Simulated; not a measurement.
# RbSbS3: from a guess to a relaxed structure

Program: an electronic-structure code. Level of theory: DFT PBE, scalar-relativistic, plane waves, PAW. These are calculated values, not measurements.

## Step 1: The starting structure

It takes space group Pm-3m (No. 221, cubic). The conventional cell has a = 5.248 Å, b = 5.248 Å, c = 5.248 Å, α = 90.00°, β = 90.00°, γ = 90.00°. Rb (site symmetry m-3m) is surrounded by 6 S at 2.62 Å. Sb (site symmetry m-3m) has 12 S at 3.71 Å as nearest neighbours. Around S (site symmetry 4/mmm) lie 2 Rb at 2.62 Å and 4 Sb at 3.71 Å.

Coordinates:

```
CELL_PARAMETERS angstrom
5.24792 0.00000 0.00000
0.00000 5.24792 0.00000
0.00000 0.00000 5.24792
ATOMIC_POSITIONS crystal
Rb 0.50000 0.50000 0.50000
Sb 0.00000 0.00000 0.00000
S 0.50000 0.00000 0.50000
S 0.00000 0.50000 0.50000
S 0.50000 0.50000 0.00000
```

Recipe of the guess: species swapped into a database cell of Sc3InC (Pm-3m, No. 221), with S on the Sc sites, Sb on the In sites and Rb on the C sites. Lengths come from tabulated atomic sizes and are only a guess.

## Step 2: A first look at the guess

Contents of input.yaml:

```yaml
crystal:
  lattice:
    - [5.2479216, 0.0, 0.0]
    - [0.0, 5.2479216, 0.0]
    - [0.0, 0.0, 5.2479216]
  atoms:
    - { symbol: Rb, position: [0.5, 0.5, 0.5] }
    - { symbol: Sb, position: [0.0, 0.0, 0.0] }
    - { symbol: S, position: [0.5, 0.0, 0.5] }
    - { symbol: S, position: [0.0, 0.5, 0.5] }
    - { symbol: S, position: [0.5, 0.5, 0.0] }
basis:
  ecutwfc: 420
kpoints:
  mp_grid: { grid: [4, 4, 4] }
hamiltonian:
  xc: pbe
scf:
  occupations: { method: gaussian, width: 0.1 }
  lower_state_search: "off"
output:
  forces: true
  stress: true
  eigenvalues: true
```

The run is started by

```
dft run input.yaml --threads 1 --pin off --max-ram 2048MiB --backend cpu --events-out ev --progress --plain --runs-dir out
```

Q: Estimate wall time and peak memory on 1 thread of Intel Xeon Platinum 8375C at 2.90GHz (Ice Lake), shared host.

About 2.2 s, with a peak of 0.43 GiB.
